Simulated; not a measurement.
**NaBe4: a trial structure relaxed**

Where does this trial cell of NaBe4 go when cell and atoms are let free?

Program: an electronic-structure code. Level of theory: DFT PBE, scalar-relativistic, plane waves, PAW. These are calculated values, not measurements.

## Step 1: The starting structure

It takes space group Pm-3m (No. 221, cubic). The conventional cell has a = 3.622 Å, b = 3.622 Å, c = 3.622 Å, α = 90.00°, β = 90.00°, γ = 90.00°. Around Na (site symmetry m-3m) lie 6 Be at 1.81 Å. Around Be (site symmetry 4/mmm) lie 2 Na at 1.81 Å. Be (site symmetry m-3m) has 12 Be at 2.56 Å as nearest neighbours.

Structure file:

```
CELL_PARAMETERS angstrom
3.62179 0.00000 0.00000
0.00000 3.62179 0.00000
0.00000 0.00000 3.62179
ATOMIC_POSITIONS crystal
Na 0.00000 0.00000 0.00000
Be 0.50000 0.00000 0.00000
Be 0.00000 0.50000 0.00000
Be 0.00000 0.00000 0.50000
Be 0.50000 0.50000 0.50000
```

The cell is invented: random cell by space group and Wyckoff sites (Pm-3m, No. 221). Lengths come from tabulated atomic sizes and are only a guess.

## Step 2: A first look at the guess

File input.yaml:

```yaml
crystal:
  lattice:
    - [3.62178726, 0.0, 0.0]
    - [0.0, 3.62178726, 0.0]
    - [0.0, 0.0, 3.62178726]
  atoms:
    - { symbol: Na, position: [0.0, 0.0, 0.0] }
    - { symbol: Be, position: [0.5, 0.0, 0.0] }
    - { symbol: Be, position: [0.0, 0.5, 0.0] }
    - { symbol: Be, position: [0.0, 0.0, 0.5] }
    - { symbol: Be, position: [0.5, 0.5, 0.5] }
basis:
  ecutwfc: 420
kpoints:
  mp_grid: { grid: [6, 6, 6] }
hamiltonian:
  xc: pbe
scf:
  occupations: { method: gaussian, width: 0.1 }
  lower_state_search: "off"
output:
  forces: true
  stress: true
  eigenvalues: true
```

Command:

```
$ dft run input.yaml --threads 1 --pin off --max-ram 2560MiB --backend cpu --events-out ev --progress --plain --runs-dir out
```

Standard output (excerpt; [...] marks lines left out):

```text
[...]
SCF converged after 7 iterations
Free energy (F): -1843.886451 eV
[...]
E sigma→0 (E₀):  -1843.882330 eV
Entropy (-TS):   -0.008243 eV (-1.649 meV/atom)
Fermi energy:    8.111072 eV
[...]
--- Forces (eV/Å), atoms counted from 1 ---
  atom   1  Na    -0.00000000     0.00000000    -0.00000000
  atom   2  Be    -0.00000000     0.00000000    -0.00000000
  atom   3  Be     0.00000000     0.00000000     0.00000000
  atom   4  Be    -0.00000000     0.00000000    -0.00000000
  atom   5  Be     0.00000000     0.00000000     0.00000000
[...]
--- Stress (GPa, compression-positive) ---
       44.605015      -0.000000       0.000000
        0.000000      44.605015      -0.000000
        0.000000       0.000000      44.605015
  P = ⅓ Tr σ = 44.6050 GPa (446.050 kbar)
--- Band table (eV; the first three rows and the last of 20) ---
  k-point 0: bands = ["-47.4817", "-19.5827", "-19.5827", "-19.5827", "-1.5174", "5.9907", "5.9907", "5.9907", "9.4650", "9.4650", "12.7077", "14.1589", "14.1589", "14.1589"]
[...]
```

Wall time 0.89 s (1 thread of Arm Neoverse V2, shared host); peak memory 0.27 GiB.

Read-out: pressure 44.6 GPa, largest force 0.00 eV/Å, gap on this mesh none (metal). A cheap, loose relaxation comes first.

(Part 1 of 3 ends here.)
